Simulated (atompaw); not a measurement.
# Ni: variants of one PAW (atompaw) potential

Aim: generate and test one potential in full, then change one design choice at a time and see what happens to hardness, ghosts and scattering.

Program: atompaw 4.2.0.5. Reference atom: PBE, scalar-relativistic, spherical and spin-unpolarised. All values are calculated.

## (1) The design

Typed settings, in words:

```json
{"element": "nickel (Ni, Z = 28)", "type": "PAW", "frozen core": "[Ne] 3s2", "valence charge": "16", "reference configuration": "3p6 3d8 4s0 4p0 (charge +2)", "partial waves": "4s (bound, empty): rc 1.75 bohr; 4s channel at -1.1 Ry: rc 1.75 bohr; 3p (bound): rc 0.95 bohr; 4p (bound, empty): rc 1.75 bohr; 3d (bound): rc 1.65 bohr; 3d channel at 0.05 Ry: rc 1.75 bohr", "local potential": "bessel scheme, radius 1.30 bohr", "core correction": "smooth core density matched at 1.75 bohr", "augmentation charge": "besselshape compensation charge, radius 1.60 bohr; PAW radius 1.75 bohr; waves and projectors: custom rrkj vanderbiltortho"}
```

The outer shells as boxes (Hund's rule for the drawing; the calculation is spin-unpolarised):

```
[Ne] core
3s [↑↓]
3p [↑↓][↑↓][↑↓]
3d [↑↓][↑↓][↑↓][↑ ][↑ ]
4s [  ]
4p [  ][  ][  ]
```

An earlier all-electron run gives the scale for the radii.

All-electron outer shells of the reference configuration (PBE, scalar-relativistic, ld1.x):

```tsv
shell	level (eV)	outermost node (bohr)	outermost maximum (bohr)
3s	-130.75	0.30	0.64
3p	-91.10	0.27	0.65
3d	-28.37	–	0.63
4s	-21.65	0.91	2.02
4p	-15.02	0.99	2.44
4f	-3.68	–	6.72
```

## (2) Generation of the first potential

Input file Ni.input:

```
Ni 28
GGA-PBE scalarrelativistic loggrid 1500 logderivrange -9 5 351
4 4 3 0 0 0
4 0 0
4 1 0
3 2 8
0 0 0
c
c
c
v
c
v
v
v
2
1.75 1.60 1.30 1.75
y
-1.1
n
n
y
0.05
n
custom rrkj vanderbiltortho besselshape
bessel
1.75
1.75
0.95
1.75
1.65
1.75
PWSCFOUT
UPFDX 0.0125d0 UPFXMIN -7.d0 UPFZMESH 28.d0
END
```

Started as:

```console
$ atompaw < Ni.input > Ni.log
```

What the program wrote to the file Ni (summary file):

```text
 Completed calculations for Ni (AE)

 Exchange-correlation type: GGA, Perdew-Burke-Ernzerhof

 Radial integration grid is logarithmic 
 r0 =   2.9784097E-04 h =   8.3395472E-03   n =      1500 rmax =   8.0000000E+01

 Scalar relativistic calculation

 AEatom converged in  24 iterations
   nz     =  28.00
   delta  =       5.318817320024E-17

 All Electron Orbital energies:         
  n  l      occupancy      energy
  1  0      2.0000000E+00 -6.0504648E+02
  2  0      2.0000000E+00 -7.3587086E+01
  3  0      2.0000000E+00 -9.6096816E+00
  4  0      0.0000000E+00 -1.5911083E+00
  2  1      6.0000000E+00 -6.3509843E+01
  3  1      6.0000000E+00 -6.6954943E+00
  4  1      0.0000000E+00 -1.1039752E+00
  3  2      8.0000000E+00 -2.0848311E+00

 Total energy
   Total                    :    -3039.11390145307178

 ---
 Completed calculations for Ni (SC)

 Exchange-correlation type: GGA, Perdew-Burke-Ernzerhof

 Radial integration grid is logarithmic 
 r0 =   2.9784097E-04 h =   8.3395472E-03   n =      1500 rmax =   8.0000000E+01

 Scalar relativistic calculation

 SCatom converged in   1 iterations
   nz     =  28.00
   delta  =       3.233904470615E-17

 Valence Electron Orbital energies:         
  n  l      occupancy      energy
   4  0      0.0000000E+00 -1.5911083E+00
   3  1      6.0000000E+00 -6.6954943E+00
   4  1      0.0000000E+00 -1.1039752E+00
   3  2      8.0000000E+00 -2.0848311E+00

 Total energy
   Total                    :    -3039.11390145347423
   Valence                  :     -346.60811170422176

 PAW parameters: 
       lmax =            2
         rc =    1.7547879651229439     
        irc =         1042
   rc_shape =    1.6009492044809870     
    rc_vloc =    1.3104968619043229     
    rc_core =    1.7547879651229439     
   Vloc: truncated form - Vps(r)=A.sin(qr)/r for r<rc
   Projector type: RRKJ pseudization + Vanderbilt ortho.
   Bessel compensation charge shape zeroed at   1.6009E+00

 Number of basis functions     6
 No.   n  nodes  l      Energy         Cp coeff         Occ
  1    4    3    0   -0.1591108E+01  0.1755965E+04  0.0000000E+00
  2  999    4    0   -0.1100000E+01  0.7014853E+03  0.0000000E+00
  3    3    1    1   -0.6695494E+01 -0.1305993E+00  0.6000000E+01
  4    4    2    1   -0.1103975E+01  0.5974461E+01  0.0000000E+00
  5    3    0    2   -0.2084831E+01 -0.1189773E+01  0.8000000E+01
  6  999    1    2    0.5000000E-01 -0.6102124E-01  0.0000000E+00

 Eigenvalues of overlap operator (in the basis of projectors):
    1        5.66054627E-02
    2        5.32763781E-01
    3        1.41275584E+00
    4        3.19791561E+01
    5        2.25463486E+02
    6        1.38215414E+04

 Orbital leakage outside PAW augmentation regions
   orb  is_core?  %out_of_sphere
   1 0    T           0.00
   2 0    T           0.00
   3 0    T           0.39
   4 0    F          76.36
   2 1    T           0.00
   3 1    F           1.00
   4 1    F          87.78
   3 2    F           8.60

 Summary of PAW energies
   Total valence energy     :   -346.62058282511930
   Smooth energy            :    100.01826545387959
   One center               :   -446.63884827899892
   Smooth kinetic           :     84.21931143967350
   Vloc energy              :     15.07375167684419
   Smooth exch-corr         :    -15.45172784885618
   One-center xc            :   -110.18577629870214
```

Wall time 4.8 s (1 thread, shared host).

All-electron and pseudo partial waves u(r) = r·R(r), from the program's wave files:

```tsv
r (bohr)	4s AE	4s PS	4p AE	4p PS
0.067	-0.0117	0.0019	0.1142	0.0000
0.135	0.1868	0.0045	0.1661	0.0002
0.202	0.1818	0.0084	0.1039	0.0006
0.269	0.0537	0.0144	-0.0074	0.0016
0.337	-0.1037	0.0230	-0.1200	0.0035
0.404	-0.2309	0.0346	-0.2060	0.0065
0.471	-0.3104	0.0495	-0.2596	0.0112
0.538	-0.3405	0.0682	-0.2817	0.0179
0.606	-0.3281	0.0910	-0.2768	0.0272
0.673	-0.2839	0.1174	-0.2511	0.0393
0.740	-0.2176	0.1475	-0.2104	0.0544
0.808	-0.1364	0.1816	-0.1587	0.0732
0.875	-0.0493	0.2184	-0.1015	0.0950
0.942	0.0400	0.2579	-0.0409	0.1203
1.010	0.1293	0.3002	0.0217	0.1492
1.077	0.2135	0.3433	0.0831	0.1806
1.144	0.2922	0.3872	0.1427	0.2146
1.212	0.3658	0.4318	0.2008	0.2511
1.279	0.4313	0.4750	0.2550	0.2885
1.346	0.4896	0.5168	0.3058	0.3267
1.413	0.5408	0.5563	0.3530	0.3649
1.481	0.5857	0.5934	0.3971	0.4031
1.548	0.6233	0.6264	0.4369	0.4393
1.615	0.6544	0.6554	0.4728	0.4735
1.683	0.6801	0.6802	0.5056	0.5056
1.750	0.6998	0.6998	0.5342	0.5342
```

## (3) Logarithmic derivatives

Taken from the files of the generation run. The phase is arctan(r·u′/u) with u = r·R, unwrapped, with energies in Ry. A pole is an energy at which the radial function vanishes at the test radius. The pseudo phase is shifted by a multiple of π to meet the all-electron one at the reference energy. Levels narrower than the energy grid can be missing from the poles. Where the grid stepped over a known ghost or core level, its pole and its step of π were put in at the level's energy. The last column is the largest difference on the grid between −1 and +1 Ry.

```tsv
channel	radius (bohr)	reference (Ry)	poles AE	poles PS	window around the reference with phases within 0.05 rad (Ry)	largest difference near zero (rad)
s	1.75	-1.59	none	-2.93	above -2.9	0.002
p	1.75	-1.10	-6.50	-6.50	the whole range	0.034
d	1.75	-2.08	-1.57	-1.57	the whole range	0.000
```

Phases (rad) along the scan:

```tsv
E (Ry)	p AE	p PS	s AE	s PS
-9.00	1.327	1.325	1.411	4.491
-8.52	1.309	1.307	1.377	4.483
-8.04	1.281	1.278	1.357	4.473
-7.56	1.223	1.220	1.340	4.463
-7.08	0.969	0.964	1.324	4.450
-6.60	-1.483	-1.483	1.307	4.436
-6.12	-1.707	-1.708	1.289	4.420
-5.64	-1.766	-1.768	1.268	4.401
-5.16	-1.801	-1.803	1.244	4.378
-4.68	-1.829	-1.831	1.214	4.350
-4.20	-1.857	-1.859	1.178	4.314
-3.72	-1.886	-1.888	1.132	4.269
-3.24	-1.920	-1.921	1.072	4.206
-2.76	-1.960	-1.961	0.987	0.993
-2.28	-2.011	-2.012	0.864	0.865
-1.80	-2.078	-2.078	0.674	0.674
-1.32	-2.171	-2.171	0.373	0.373
-0.84	-2.308	-2.308	-0.061	-0.061
-0.36	-2.521	-2.523	-0.517	-0.517
0.12	-2.854	-2.865	-0.854	-0.853
0.60	-3.307	-3.334	-1.069	-1.067
1.08	-3.740	-3.778	-1.206	-1.204
1.56	-4.044	-4.083	-1.299	-1.296
2.04	-4.237	-4.274	-1.366	-1.362
2.52	-4.362	-4.397	-1.416	-1.412
3.00	-4.448	-4.483	-1.456	-1.451
3.48	-4.511	-4.546	-1.488	-1.483
3.96	-4.559	-4.595	-1.516	-1.509
4.44	-4.597	-4.634	-1.539	-1.532
4.92	-4.628	-4.668	-1.560	-1.552
```

## (4) Plane-wave convergence, by spherical Bessel functions

A separate test, outside the generator: the pseudo-atom's Hamiltonian at the reference potential is diagonalised in spherical Bessel functions j_l(qr) that vanish at 20 bohr, with q² up to the cutoff.

All-electron valence levels (Ry): 4s -1.5911, 3p -6.6955, 4p -1.1040, 3d -2.0848. The lowest levels of each channel (Ry) by cutoff; the last column sums, over occupied levels, occupation times the distance from the level at 400 Ry. A positive value at high cutoff is not a bound level.

```tsv
cutoff (Ry)	s #1	s #2	p #1	p #2	d #1	f #1	Σ f·Δε (mRy)
8	-1.5969	-0.6089	-1.0974	-0.4348	-1.4071	-0.2700	39011.1
15	-2.3733	-1.5907	-1.1034	-0.4366	-1.9198	-0.2701	34873.2
21	-2.8727	-1.5909	-1.4911	-1.1036	-2.0463	-0.2701	31535.6
35	-2.9218	-1.5911	-5.9064	-1.1040	-2.0827	-0.2701	4752.1
45	-2.9262	-1.5911	-6.4266	-1.1040	-2.0843	-0.2701	1618.4
60	-2.9270	-1.5911	-6.6361	-1.1040	-2.0847	-0.2701	357.7
80	-2.9276	-1.5912	-6.6916	-1.1040	-2.0848	-0.2701	24.2
90	-2.9276	-1.5912	-6.6941	-1.1040	-2.0848	-0.2701	8.9
110	-2.9277	-1.5912	-6.6946	-1.1040	-2.0848	-0.2701	5.8
140	-2.9278	-1.5912	-6.6951	-1.1040	-2.0848	-0.2701	2.5
160	-2.9278	-1.5912	-6.6954	-1.1040	-2.0848	-0.2701	0.8
200	-2.9278	-1.5912	-6.6955	-1.1040	-2.0848	-0.2701	0.5
400	-2.9278	-1.5912	-6.6956	-1.1040	-2.0848	-0.2701	0.0
```

The sum stays within 10 mRy from 90 Ry and within 1 mRy from 160 Ry. The sum leaves out empty levels, which can need more. Ghost test: ghost state, bound below the all-electron valence or empty levels of the same l: s at -39.8 eV.

## (5) Results

Cutoffs, loose and tight: the cutoffs (Ry, on a coarse ladder) from which the occupation-weighted sum of valence levels, in a spherical-Bessel basis at the reference potential, stays within 10 and 1 mRy of its value at 400 Ry; empty and scattering waves don't count. The number of plane waves in a given cell goes as the cutoff to the power 3/2; it is given for the loose cutoff, relative to the first potential. The phase difference is the largest within 1 Ry of zero, over the channels with partial waves. A dash means not determined. The table holds 7 more runs of the series, not printed above.

```csv
change,outcome,"cutoff, loose","cutoff, tight","plane waves, relative",bound ghosts,phase difference near zero (rad),lowest overlap eigenvalue (Bessel basis)
first potential,generated,90 Ry,160 Ry,1.00,s,0.034,0.144
"waves 4s (bound, empty): rc 0.92 bohr",failed: atompaw: The overlap operator has at least one negative eigenvalue!,–,–,–,–,–,–
"waves 4s (bound, empty): rc 1.08 bohr",failed: atompaw: The overlap operator has at least one negative eigenvalue!,–,–,–,–,–,–
"waves 4s (bound, empty): rc 1.16 bohr",failed: atompaw: The overlap operator has at least one negative eigenvalue!,–,–,–,–,–,–
"waves 4s (bound, empty): rc 1.30 bohr",failed: atompaw: The overlap operator has at least one negative eigenvalue!,–,–,–,–,–,–
"waves 4s (bound, empty): rc 1.46 bohr",failed: atompaw: The overlap operator has at least one negative eigenvalue!,–,–,–,–,–,–
"waves 4s (bound, empty): rc 1.60 bohr",failed: atompaw: The overlap operator has at least one negative eigenvalue!,–,–,–,–,–,–
"waves 4s (bound, empty): rc 1.68 bohr",failed: atompaw: The overlap operator has at least one negative eigenvalue!,–,–,–,–,–,–
```

In words: 1 of the 1 potentials written has a bound ghost. 7 of the changes stop the generator.

The first potential by itself. It has a bound ghost (s), a state that the atom doesn't have, and that rules the file out. The potential is hard: the looser tolerance needs 90 Ry. The slowest occupied level is 3p: taken alone it needs 100 Ry to come within 1 mRy, against 40 Ry for 3d. Of the channels read, p scatters worst near zero energy, by up to 0.03 rad.
